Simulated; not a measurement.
# BeNbCl5: from a guess to a relaxed structure, part 3 of 4

The task: take a trial cell of BeNbCl5 to zero force and stress.

DFT PBE, scalar-relativistic, plane waves, PAW. Earlier steps stand in the parts before.

**4. Final relaxation**

The end of the coarse run is made exact in the group found at a tolerance of 0.06 Å and reduced to its primitive cell.

input.yaml reads:

```yaml
crystal:
  lattice:
    - [3.2799544436, -3.5636399576, 0.0]
    - [3.2799544436, 3.5636399576, 0.0]
    - [0.0, 0.0, 8.7112156866]
  atoms:
    - { symbol: Be, position: [0.5, 0.5, 0.5] }
    - { symbol: Nb, position: [0.0, 0.0, 0.5] }
    - { symbol: Cl, position: [0.2662083457, 0.2662083457, 0.6819037205] }
    - { symbol: Cl, position: [0.7337916543, 0.7337916543, 0.6819037205] }
    - { symbol: Cl, position: [0.7337916543, 0.7337916543, 0.3180962795] }
    - { symbol: Cl, position: [0.2662083457, 0.2662083457, 0.3180962795] }
    - { symbol: Cl, position: [0.0, 0.0, 0.0] }
basis:
  ecutwfc: 420
kpoints:
  mp_grid: { grid: [8, 8, 6] }
hamiltonian:
  xc: pbe
scf:
  occupations: { method: gaussian, width: 0.1 }
output:
  forces: true
  stress: true
  eigenvalues: true
  write_density: true
  write_potential: true
  elf: true
  volumetric_format: npy
relax:
  adjacent_minimum: "off"
  f_tol: 0.01
  max_steps: 80
  cell: { stress_tol: 0.05 }
```

The run is started by

```
$ dft run input.yaml --threads 1 --pin off --max-ram 2560MiB --backend cpu --events-out ev --progress --plain --runs-dir out
```

Output:

```text
Warning: RAYON_NUM_THREADS=1 ignored (pool sized by the plan → 1); use --threads N
Engine: dft, x86_64-unknown-linux-gnu
Pseudopotentials: kind: paw
Pseudopotential: Be, paw, valence charge 2, recommended cutoff 420 eV (normal), Be.paw
Pseudopotential: Nb, paw, valence charge 13, recommended cutoff 420 eV (normal), Nb.paw
Pseudopotential: Cl, paw, valence charge 7, recommended cutoff 420 eV (normal), Cl.paw
Functional definition: PBE
  parameter kappa = 0.804
  parameter beta = 0.06672455060314922
  exchange = pbe_x(kappa = kappa, mu = beta*pi^2/3)
  correlation = pbe_c(beta = beta)
Crystal: 7 atoms, lattice volume = 203.643 Å³
Basis set: ecut = 420 eV, 3953 PW (Γ), exchange–correlation on 72×72×120 points (8 copies of the dense FFT grid, shifted against one another)
Bands: 32, of which v1, the nominal top of the filled ones, is band 25 counted from 1 (24 counted from 0)
Symmetry: 8 space group operations
Space group: Cmmm (ITA 65), of the structure as read, at distance tolerance 5.9e-5 Å
k-points: 84 of 384
Non-local potential: Be, projectors of the file, l = 0: 2, l = 1: 2, l = 2: 1
Non-local potential: Nb, projectors of the file, l = 0: 3, l = 1: 2, l = 2: 2, l = 3: 1
Non-local potential: Cl, projectors of the file, l = 0: 2, l = 1: 2, l = 2: 2
PAW form: soft (Blöchl's): semilocal exchange-correlation on the pseudo side does not see the compensation charge
PAW one-centre angular grid: Be, 110 points (default); XC on 64 Gauss nodes
PAW one-centre angular grid: Nb, 590 points (default); XC on 64 Gauss nodes
PAW one-centre angular grid: Cl, 110 points (default); XC on 64 Gauss nodes
Initial density: superposition of atomic densities (neutral atoms: chi_scale 0, normalization atom), corrected by the library's trained network
Initial wavefunctions: pseudopotential atomic-orbital guess
Functional: x = pbe(κ = 0.804, μ = 0.2195149727645171), c = pbe(β = 0.06672455060314922)
SCF iter   1: F=—  HF=-10046.114914 eV  |F-HF|=—  |Δ(HF+E_count)|=         —  Δρ=4.86e-2  dr2=2.32e1  ethr=1.77e-3  ⟨swp⟩=9.6  Hψ=13952  notcnv=0
preconditioner: auto → LDOS  [metal: Δε(μ)=0.001 eV  Ē_g=8.683 eV  σ=0.100 eV  W_gap=0.01  n_scr=36 (ndim 8)  ℏωp=16.9 eV  f_vac=0.187  D(μ)=21.92/eV (n_scr^D=288)  β→1.0]
SCF iter   2: F=—  HF=-10045.850242 eV  |F-HF|=—  |Δ(HF+E_count)|=   2.65e-1  Δρ=1.58e-2  dr2=5.23e-1  ethr=1.77e-3  ⟨swp⟩=3.0  Hψ=5833  notcnv=0
SCF iter   3: F=—  HF=-10045.774440 eV  |F-HF|=—  |Δ(HF+E_count)|=   7.58e-2  Δρ=6.28e-3  dr2=3.05e-1  ethr=1.05e-3  ⟨swp⟩=3.1  Hψ=5160  notcnv=0
SCF iter   4: F=—  HF=-10045.771130 eV  |F-HF|=—  |Δ(HF+E_count)|=   3.31e-3  Δρ=3.11e-3  dr2=6.95e-2  ethr=6.11e-4  ⟨swp⟩=1.0  Hψ=3234  notcnv=0
SCF iter   5: F=—  HF=-10045.769666 eV  |F-HF|=—  |Δ(HF+E_count)|=   1.46e-3  Δρ=1.70e-3  dr2=6.14e-3  ethr=1.39e-4  ⟨swp⟩=1.0  Hψ=2746  notcnv=0
SCF iter   6: F=—  HF=-10045.768942 eV  |F-HF|=—  |Δ(HF+E_count)|=   7.24e-4  Δρ=5.25e-4  dr2=5.30e-4  ethr=1.23e-5  ⟨swp⟩=2.0  Hψ=2780  notcnv=0
SCF iter   7: F=—  HF=-10045.768954 eV  |F-HF|=—  |Δ(HF+E_count)|=   1.13e-5  Δρ=2.95e-4  dr2=4.23e-4  ethr=1.06e-6  ⟨swp⟩=2.0  Hψ=4097  notcnv=0
SCF iter   8: F=—  HF=-10045.768950 eV  |F-HF|=—  |Δ(HF+E_count)|=   4.01e-6  Δρ=9.93e-5  dr2=5.92e-5  ethr=8.47e-7  ⟨swp⟩=1.0  Hψ=2651  notcnv=0
SCF iter   9: F=—  HF=-10045.768979 eV  |F-HF|=—  |Δ(HF+E_count)|=   2.91e-5  Δρ=4.04e-5  dr2=6.40e-6  ethr=1.18e-7  ⟨swp⟩=1.0  Hψ=2651  notcnv=0
SCF iter  10: F=—  HF=-10045.768978 eV  |F-HF|=—  |Δ(HF+E_count)|=   3.38e-7  Δρ=1.32e-5  dr2=1.16e-6  ethr=1.28e-8  ⟨swp⟩=1.0  Hψ=2651  notcnv=0
SCF iter  11: F=-10045.768978 eV  HF=-10045.768978 eV  |F-HF|=5.51e-8  |Δ(HF+E_count)|=   4.19e-8  Δρ=3.96e-6  dr2=7.06e-8  ethr=2.00e-10  ⟨swp⟩=10.5  Hψ=19034  notcnv=0
SCF 1 converged in 11 iterations: F = -10045.768978 eV  dr2 = 7.06e-8
relax step   1: F+E_penalty+E_count = -10045.76897821 eV  Δ(F+E_penalty+E_count) = +0.000e0 eV  max|allowed force component| = 1.911e-2 eV/Å  Δτ_max = 0.0000 Å  P = +0.148 GPa  Ω = 203.643 Å³  (11 SCF iters, dr2 threshold 1.00e-7 eV, accepted)
Crystal: 7 atoms, lattice volume = 204.701 Å³
Basis set: ecut = 420 eV, 3969 PW (Γ), exchange–correlation on 72×72×120 points (8 copies of the dense FFT grid, shifted against one another)
Initial density: handed on by an earlier stage of this run
Initial wavefunctions: those handed on with the density
iter 1 solved again at ethr=9.22e-5 eV; its pass at ethr=3.10e-3 eV (dr2=4.61e-2 eV) is discarded
SCF iter   1: F=—  HF=-10045.772514 eV  |F-HF|=—  |Δ(HF+E_count)|=         —  Δρ=2.16e-3  dr2=4.56e-2  ethr=9.22e-5  ⟨swp⟩=2.1  Hψ=13022  notcnv=0
preconditioner: auto → LDOS  [metal: Δε(μ)=0.010 eV  Ē_g=8.813 eV  σ=0.100 eV  W_gap=0.06  n_scr=36 (ndim 8)  ℏωp=16.8 eV  f_vac=0.192  D(μ)=7.81/eV (n_scr^D=58)  β→1.0]
SCF iter   2: F=—  HF=-10045.771578 eV  |F-HF|=—  |Δ(HF+E_count)|=   9.36e-4  Δρ=1.20e-3  dr2=8.64e-3  ethr=9.13e-5  ⟨swp⟩=1.1  Hψ=2761  notcnv=0
SCF iter   3: F=—  HF=-10045.770792 eV  |F-HF|=—  |Δ(HF+E_count)|=   7.86e-4  Δρ=2.87e-4  dr2=3.08e-4  ethr=1.73e-5  ⟨swp⟩=2.0  Hψ=3382  notcnv=0
SCF iter   4: F=—  HF=-10045.770789 eV  |F-HF|=—  |Δ(HF+E_count)|=   2.61e-6  Δρ=1.31e-4  dr2=4.83e-5  ethr=6.16e-7  ⟨swp⟩=1.6  Hψ=3757  notcnv=0
SCF iter   5: F=—  HF=-10045.770787 eV  |F-HF|=—  |Δ(HF+E_count)|=   1.59e-6  Δρ=2.64e-5  dr2=1.93e-6  ethr=9.67e-8  ⟨swp⟩=1.0  Hψ=2688  notcnv=0
SCF iter   6: F=-10045.770788 eV  HF=-10045.770788 eV  |F-HF|=1.16e-7  |Δ(HF+E_count)|=   9.78e-7  Δρ=7.92e-6  dr2=7.82e-8  ethr=1.10e-9  ⟨swp⟩=11.0  Hψ=20575  notcnv=0
SCF 2 converged in 6 iterations: F = -10045.770788 eV  dr2 = 7.82e-8
relax step   2: F+E_penalty+E_count = -10045.77078842 eV  Δ(F+E_penalty+E_count) = -1.810e-3 eV  max|allowed force component| = 4.275e-2 eV/Å  Δτ_max = 0.0073 Å  P = +0.075 GPa  Ω = 204.701 Å³  energy of the carried Pulay correction = -3.781e-5 eV  (6 SCF iters, dr2 threshold 5.48e-7 eV, accepted)
Crystal: 7 atoms, lattice volume = 204.756 Å³
Basis set: ecut = 420 eV, 3973 PW (Γ), exchange–correlation on 72×72×120 points (8 copies of the dense FFT grid, shifted against one another)
iter 1 solved again at ethr=5.95e-7 eV; its pass at ethr=3.10e-3 eV (dr2=2.98e-4 eV) is discarded
SCF iter   1: F=—  HF=-10045.771130 eV  |F-HF|=—  |Δ(HF+E_count)|=         —  Δρ=3.13e-4  dr2=3.30e-4  ethr=5.95e-7  ⟨swp⟩=2.0  Hψ=13470  notcnv=0
preconditioner: auto → LDOS  [metal: Δε(μ)=0.015 eV  Ē_g=8.785 eV  σ=0.100 eV  W_gap=0.08  n_scr=36 (ndim 8)  ℏωp=16.8 eV  f_vac=0.191  D(μ)=8.73/eV (n_scr^D=66)  β→1.0]
SCF iter   2: F=—  HF=-10045.771081 eV  |F-HF|=—  |Δ(HF+E_count)|=   4.87e-5  Δρ=2.14e-4  dr2=1.93e-4  ethr=5.95e-7  ⟨swp⟩=2.0  Hψ=4203  notcnv=0
SCF iter   3: F=—  HF=-10045.771063 eV  |F-HF|=—  |Δ(HF+E_count)|=   1.83e-5  Δρ=6.76e-5  dr2=1.17e-5  ethr=3.87e-7  ⟨swp⟩=1.0  Hψ=2688  notcnv=0
SCF iter   4: F=—  HF=-10045.771093 eV  |F-HF|=—  |Δ(HF+E_count)|=   3.01e-5  Δρ=2.87e-5  dr2=1.86e-6  ethr=2.34e-8  ⟨swp⟩=2.5  Hψ=4035  notcnv=0
SCF iter   5: F=—  HF=-10045.771093 eV  |F-HF|=—  |Δ(HF+E_count)|=   3.04e-7  Δρ=1.31e-5  dr2=4.69e-7  ethr=3.72e-9  ⟨swp⟩=2.0  Hψ=4030  notcnv=0
SCF iter   6: F=—  HF=-10045.771093 eV  |F-HF|=—  |Δ(HF+E_count)|=   6.42e-9  Δρ=8.05e-6  dr2=2.04e-7  ethr=9.39e-10  ⟨swp⟩=1.3  Hψ=2715  notcnv=0
SCF iter   7: F=-10045.771093 eV  HF=-10045.771093 eV  |F-HF|=3.66e-9  |Δ(HF+E_count)|=   1.49e-8  Δρ=2.31e-6  dr2=8.22e-9  ethr=2.35e-10  ⟨swp⟩=8.3  Hψ=16911  notcnv=0
SCF 3 converged in 7 iterations: F = -10045.771093 eV  dr2 = 8.22e-9
relax step   3: F+E_penalty+E_count = -10045.77109258 eV  Δ(F+E_penalty+E_count) = -3.042e-4 eV  max|allowed force component| = 3.110e-2 eV/Å  Δτ_max = 0.0041 Å  P = -0.065 GPa  Ω = 204.756 Å³  energy of the carried Pulay correction = -3.977e-5 eV  (7 SCF iters, dr2 threshold 1.17e-7 eV, accepted)
[... 10 lines left out ...]
relax step   4: F+E_penalty+E_count = -10045.77130241 eV  Δ(F+E_penalty+E_count) = -2.098e-4 eV  max|allowed force component| = 8.705e-3 eV/Å  Δτ_max = 0.0022 Å  P = +0.004 GPa  Ω = 204.773 Å³  energy of the carried Pulay correction = -4.038e-5 eV  (6 SCF iters, dr2 threshold 6.04e-8 eV, accepted)
[... 14 lines left out ...]
relax step   5: F+E_penalty+E_count = -10045.77139679 eV  Δ(F+E_penalty+E_count) = -9.439e-5 eV  max|allowed force component| = 3.387e-3 eV/Å  Δτ_max = 0.0030 Å  P = +0.022 GPa  Ω = 205.031 Å³  energy of the carried Pulay correction = -4.957e-5 eV  (10 SCF iters, accepted)
Initial wavefunctions: pseudopotential atomic-orbital guess (no wavefunctions were taken with the density)
iter 1 solved again at ethr=3.09e-6 eV; its pass at ethr=3.10e-3 eV (dr2=1.55e-3 eV) is discarded
SCF iter   1: F=—  HF=-10045.771400 eV  |F-HF|=—  |Δ(HF+E_count)|=         —  Δρ=1.20e-5  dr2=1.39e-8  ethr=3.09e-6  ⟨swp⟩=3.1  Hψ=20465  notcnv=0
eigensolver tolerance schedule: the retry pair's looser diagonalisation over-reported the residual by 111262.85 of it (diagonalisation noise at an unbounded share of the residual, at the tolerance the schedule requests for it); recorded, not acted on — ethr = c·dr2/N_el stays at c = 1.0e-1
preconditioner: auto → LDOS  [metal: Δε(μ)=0.016 eV  Ē_g=8.794 eV  σ=0.100 eV  W_gap=0.09  n_scr=36 (ndim 8)  ℏωp=16.8 eV  f_vac=0.193  D(μ)=8.72/eV (n_scr^D=66)  β→1.0]
SCF iter   2: F=—  HF=-10045.771452 eV  |F-HF|=—  |Δ(HF+E_count)|=   5.15e-5  Δρ=2.38e-6  dr2=1.33e-8  ethr=2.78e-11  ⟨swp⟩=4.0  Hψ=7892  notcnv=0
SCF iter   3: F=—  HF=-10045.771452 eV  |F-HF|=—  |Δ(HF+E_count)|=   2.65e-8  Δρ=1.16e-6  dr2=3.15e-9  ethr=2.65e-11  ⟨swp⟩=2.0  Hψ=3665  notcnv=0
SCF iter   4: F=—  HF=-10045.771452 eV  |F-HF|=—  |Δ(HF+E_count)|=   2.46e-8  Δρ=3.78e-7  dr2=3.93e-10  ethr=6.29e-12  ⟨swp⟩=1.2  Hψ=2705  notcnv=0
SCF iter   5: F=—  HF=-10045.771452 eV  |F-HF|=—  |Δ(HF+E_count)|=  4.95e-10  Δρ=3.52e-7  dr2=2.45e-10  ethr=1.00e-12  ⟨swp⟩=2.0  Hψ=3084  notcnv=0
SCF iter   6: F=-10045.771452 eV  HF=-10045.771452 eV  |F-HF|=3.82e-11  |Δ(HF+E_count)|=  3.82e-11  Δρ=5.33e-8  dr2=1.59e-11  ethr=1.00e-12  ⟨swp⟩=6.2  Hψ=13107  notcnv=0
SCF 6 converged in 6 iterations: F = -10045.771452 eV  dr2 = 1.59e-11
relax step   6: F+E_penalty+E_count = -10045.77145198 eV  Δ(F+E_penalty+E_count) = -5.518e-5 eV  max|allowed force component| = 3.383e-3 eV/Å  Δτ_max = 0.0000 Å  P = +0.022 GPa  Ω = 205.031 Å³  stress off target by 4.06e-2 GPa  SCF on the basis re-selected at this cell (its energy is not comparable with the rows above)  (6 SCF iters)
basis re-selected at this cell: Δ(F+E_penalty+E_count) = -5.518e-5 eV, ΔP = +0.000 GPa vs the last step (what re-selecting the basis moved, of the pressure what is left beyond the Pulay correction that the steps carried, after the strain that the cell walked since its last selection, with what the two solves' SCF thresholds leave and, on support functions, any second-order correction that the steps lacked; it is no measure of the basis error at this ecutwfc). This SCF's stress stands 4.06e-2 GPa from its target on what of the cell is left free (relax.cell.stress_tol is 5.00e-2 GPa) and its largest allowed force component is 3.38e-3 eV/Å (relax.f_tol is 1.00e-2 eV/Å): within both
WARN: The input density's exchange-correlation potential varies sharply where the density is thin. Do not read a vacuum level from v_tot or v_xc, or from such a field of the output density. On a cell that repeats whose density bears no net charge and no dipole along the vacuum's axis use v_es (v_loc + v_h of the components); under efield.dipole_correction with no amplitude use v_es + v_field, which holds any external_charges[].barrier, or the levels of the report's work_function block, which leave it out; under a non-zero efield.amplitude the vacuum is tilted and has no level; on a cell that repeats and bears such a dipole with no correction it is tilted too, and efield.dipole_correction with no amplitude gives each side of its ramp a level where efield: is served; in a cell that repeats whose density bears a net charge (total_charge, or a fill off its count) it is curved and has none; of a slab under crystal.periodic whose density bears no net charge use v_es, which has a level on each side, short of where the two are joined; of another it falls or rises all the way out and has none; of a slab beside external_charges read slab_vacuum_level instead, which it has where they leave it neutral. The grid or the basis barely resolves most such structure, and the values can differ between equally converged runs; as a rule a tighter scf.convergence.dr2_threshold does not remove it. Where the density itself ripples (under the LDA too) a higher basis.ecutwfc lessens it. The files hold the spikes' plane waves up to the density's cutoff. Files: v_tot and the like, and their columns of v_z.tsv (output.write_potential); v_xc and the like, and their columns of v_comp_z.tsv (output.write_potential_components); where files of the output density stand in their place, no point of their own thin density is over the threshold below, and this is of outcome.potential() and, of a run that writes arrays (npy), the arrays of these names. Measured: with its Gaussian average of σ = 0.25 Å subtracted twice, the exchange-correlation potential is over 0.1 eV at 45 of the grid points where the equally averaged density (valence and model cores) is under 1e-3 e/Å³, and 1.28 eV at the most among them, at an averaged density of 8.7e-4 e/Å³. See output.write_potential in the manual, Limitations
SCF converged after 6 iterations
Free energy (F): -10045.771452 eV
Harris-Foulkes:  -10045.771452 eV  (|F-HF|=3.82e-11)
Internal energy: -10045.727860 eV  (E = F + TS)
E sigma→0 (E₀):  -10045.749656 eV
Entropy (-TS):   -0.043592 eV (-6.227 meV/atom)
Fermi energy:    2.323297 eV
--- Per-component energies (eV) ---
  E_band       = -459.713081
  E_kinetic    = 1209.532466
  E_local      = -3772.909492  (includes V_loc(G=0)·N_el)
  E_nonlocal   = 266.693944
  E_hartree    = 1381.847834
  E_xc         = -724.422083
  E_vxc        = -835.069861  (∫ρ·V_xc dr)
  E_paw        = -6428.048115  (= ΣΔE_a)
  E_vpaw       = -91.656338  (= ΣTr[D̂ρ^β])
  E_aug_tail   = 0.000461  (compensation charges beyond the density's cutoff)
  E_ewald      = -1978.422875
  E_smearing   = -0.043592  (= −TS)
  E_closure    = 0.000000  (closes the sum)
  Σ components = -10045.771452   (vs F -10045.771452, Δ=0.00e0)
--- Forces (eV/Å), atoms counted from 1 ---
  atom   1  Be     0.00000000     0.00000000     0.00000000
  atom   2  Nb    -0.00000000     0.00000000     0.00000000
  atom   3  Cl     0.00338337     0.00000000     0.00122968
  atom   4  Cl    -0.00338337     0.00000000     0.00122968
  atom   5  Cl    -0.00338337     0.00000000    -0.00122968
  atom   6  Cl     0.00338337     0.00000000    -0.00122968
  atom   7  Cl     0.00000000     0.00000000     0.00000000
  max |Σ_I F_I| component: 6.94e-18 eV/Å
--- Stress (GPa, compression-positive) ---
        0.024512       0.000000       0.000000
        0.000000       0.001750       0.000000
        0.000000       0.000000       0.040566
  P = ⅓ Tr σ = 0.0223 GPa (0.223 kbar)
--- Band table (eV; the first three rows and the last of 84) ---
  k-point 0: bands = ["-53.9760", "-30.2183", "-30.1353", "-29.8241", "-14.5689", "-13.9104", "-13.6092", "-13.5535", "-9.7509", "-4.4195", "-3.8221", "-3.3284", "-2.8391", "-2.8267", "-2.7723", "-1.7866", "-1.5124", "-1.3412", "-1.1785", "-1.0981", "-0.7666", "1.3900", "2.1217", "2.2285", "2.2493", "2.3266", "2.4371", "2.7649", "3.9647", "6.2136", "6.2411", "7.4478"]
  k-point 1: bands = ["-53.9760", "-30.2183", "-30.1353", "-29.8241", "-14.5682", "-13.9115", "-13.6091", "-13.5537", "-9.7492", "-4.4363", "-3.8247", "-3.3138", "-2.8363", "-2.8244", "-2.7720", "-1.7872", "-1.4900", "-1.3408", "-1.1792", "-1.0978", "-0.7843", "1.3727", "2.0760", "2.2484", "2.2533", "2.3502", "2.4419", "2.7659", "3.9576", "6.2120", "6.3214", "7.3849"]
  k-point 2: bands = ["-53.9760", "-30.2183", "-30.1353", "-29.8241", "-14.5668", "-13.9136", "-13.6088", "-13.5540", "-9.7459", "-4.4688", "-3.8284", "-3.2871", "-2.8337", "-2.8166", "-2.7713", "-1.7884", "-1.4435", "-1.3398", "-1.1806", "-1.0971", "-0.8193", "1.3330", "2.0075", "2.2467", "2.3028", "2.3796", "2.4514", "2.7679", "3.9434", "6.2087", "6.5130", "7.2352"]
  k-point 83: bands = ["-53.9759", "-30.2205", "-30.1347", "-29.8261", "-14.3525", "-13.7976", "-13.7256", "-13.7244", "-9.7229", "-4.6536", "-3.6805", "-3.5206", "-3.1695", "-3.0328", "-2.8244", "-2.7018", "-1.2721", "-1.2484", "-0.9813", "-0.8978", "-0.5025", "1.8212", "2.0224", "2.0279", "2.1696", "2.6971", "2.9401", "2.9645", "4.4180", "6.2080", "6.2927", "7.8562"]
--- Relaxed structure (5 steps of the walk, 5 accepted, 1 SCFs on fresh bases) ---
  F+E_penalty+E_count = -10045.77145198 eV   max|allowed force component| = 3.383e-3 eV/Å   (the final SCF, on the basis selected at the relaxed cell)
  cell:  # Å, volume = 205.0306 Å³
    - [3.3015438209284986, -3.5618096592416033, 0.0]
    - [3.3015438209284986, 3.5618096592416033, 0.0]
    - [0.0, 0.0, 8.717679719781124]
  atoms:
    - { symbol: Be, position: [0.5, 0.5, 0.5] }
    - { symbol: Nb, position: [2.0069352060903796e-20, 2.0069352060903802e-20, 0.5] }
    - { symbol: Cl, position: [0.26646269631836217, 0.26646269631836217, 0.6807160704582502] }
    - { symbol: Cl, position: [0.7335373036816379, 0.7335373036816379, 0.6807160704582502] }
    - { symbol: Cl, position: [0.7335373036816379, 0.7335373036816379, 0.31928392954174983] }
    - { symbol: Cl, position: [0.26646269631836217, 0.26646269631836217, 0.31928392954174983] }
    - { symbol: Cl, position: [2.0069352060903736e-20, 2.0069352060903742e-20, -1.778006999402383e-20] }
```

It took 70 s on 1 thread of AMD EPYC 9R45 (Zen 5), shared host; peak memory 0.78 GiB.

The steps of the relaxation:

```
step  energy from step 1 (eV/cell)  largest force component (eV/Å)  pressure (GPa)  volume (Å³)
   1                        0.0000                          0.0191            0.15       203.64
   2                       -0.0018                          0.0428            0.07       204.70
   3                       -0.0021                          0.0311           -0.06       204.76
   4                       -0.0023                          0.0087            0.00       204.77
   5                       -0.0024                          0.0034            0.02       205.03
   6                       -0.0025                          0.0034            0.02       205.03
```

Step 1 is the start. Step 6 repeats the geometry before it on a plane-wave basis chosen anew for that cell, so its energy need not be comparable with the rows above.

Lengths and angles in the start's conventional setting:

|  | before | after | change |
| --- | --- | --- | --- |
| a (Å) | 6.560 | 6.603 | +0.7 % |
| b (Å) | 7.127 | 7.124 | -0.1 % |
| c (Å) | 8.711 | 8.718 | +0.1 % |
| volume (Å³/atom) | 29.09 | 29.29 | +0.7 % |
| shortest distance (Å) | 2.205 | 2.205 | 0.0 % |
| space group (0.01 Å) | Cmmm | Cmmm | same |

Forces and stress were held to the start's 8 operations: a distortion of lower symmetry was not tested.

The maps below are laid out on this run's own conventional cell (a, b, c = 6.603, 7.124, 8.718 Å).

Density in a lattice plane of the grid's cell (edges 6.60 and 8.72 Å, at 0.000 of the third edge), which holds Be and Nb and Cl.

Values in e/Å³, 12 rows by 10 columns:
```
 1.31  0.59  0.08  0.01  0.00  0.00  0.00  0.01  0.08  0.59
 0.11  0.08  0.11  0.12  0.04  0.01  0.04  0.12  0.11  0.08
 0.04  0.19  1.18  1.60  0.38  0.06  0.38  1.60  1.18  0.19
 0.14  0.47  1.72  0.86  0.83  0.15  0.83  0.86  1.72  0.47
 2.43  0.87  0.82  0.92  0.42  0.20  0.42  0.92  0.82  0.87
 4.25  3.02  0.25  0.18  0.18  0.04  0.18  0.18  0.25  3.02
 2.43  0.87  0.82  0.92  0.42  0.20  0.42  0.92  0.82  0.87
 0.14  0.47  1.72  0.86  0.83  0.15  0.83  0.86  1.72  0.47
 0.04  0.19  1.18  1.60  0.38  0.06  0.38  1.60  1.18  0.19
 0.11  0.08  0.11  0.12  0.04  0.01  0.04  0.12  0.11  0.08
 1.31  0.59  0.08  0.01  0.00  0.00  0.00  0.01  0.08  0.59
-0.26  1.48  0.16  0.01  0.00  0.00  0.00  0.01  0.16  1.48
```
Columns run along the first of these edges and rows up along the second, over one cell in 10 and 12 even steps from the bottom left corner. Atoms in the plane (fractional): Be at (0.50, 0.50), Nb at (0.00, 0.50), Cl at (0.27, 0.68), Cl at (0.73, 0.68), Cl at (0.73, 0.32), Cl at (0.27, 0.32), Cl at (0.00, 0.00).

ELF in the same plane.

Ten even steps from ' ' (0.00) to '@' (0.90):
```
%%@@@@%%==..              ..==%%@@@@
@@@@%%==..                  ..==%%@@
**++::  ..----::      ::----..  ::++
    ..++%%@@@@##::  ::##@@@@%%++..  
  ..**@@@@@@@@@@==  ==@@@@@@@@@@**..
  --%%@@**++%%@@++  ++@@%%++**@@%%--
..::##@@##++%%@@**..**@@%%++##@@##::
##==--##@@%%@@@@**::**@@@@%%@@##--==
%%%%++::++******--  --******++::++%%
  ##%%::....::::      ::::....::%%##
%%%%++::++******--  --******++::++%%
##==--##@@%%@@@@**::**@@@@%%@@##--==
..::##@@##++%%@@**..**@@%%++##@@##::
  --%%@@**++%%@@++  ++@@%%++**@@%%--
  ..**@@@@@@@@@@==  ==@@@@@@@@@@**..
    ..++%%@@@@##::  ::##@@@@%%++..  
**++::  ..----::      ::----..  ::++
@@@@%%==..                  ..==%%@@
%%@@@@%%==..              ..==%%@@@@
::##@@%%**::              ::**%%@@##
```
Columns run along the first of these edges and rows up along the second, over one cell in 18 and 20 even steps from the bottom left corner. Atoms in the plane (fractional): Be at (0.50, 0.50), Nb at (0.00, 0.50), Cl at (0.27, 0.68), Cl at (0.73, 0.68), Cl at (0.73, 0.32), Cl at (0.27, 0.32), Cl at (0.00, 0.00).

Both are smooth fields of the valence electrons: close to the nuclei they are not physical.

The highest ELF values outside the cores: 0.91 beside Cl, off the lines to its neighbours, 0.8 Å from Cl; 0.88 in the shell around Cl, 0.8 Å from Cl; 0.81 beside Nb, off the lines to its neighbours, 1.6 Å from Nb.

(Part 3 of 4 ends here.)
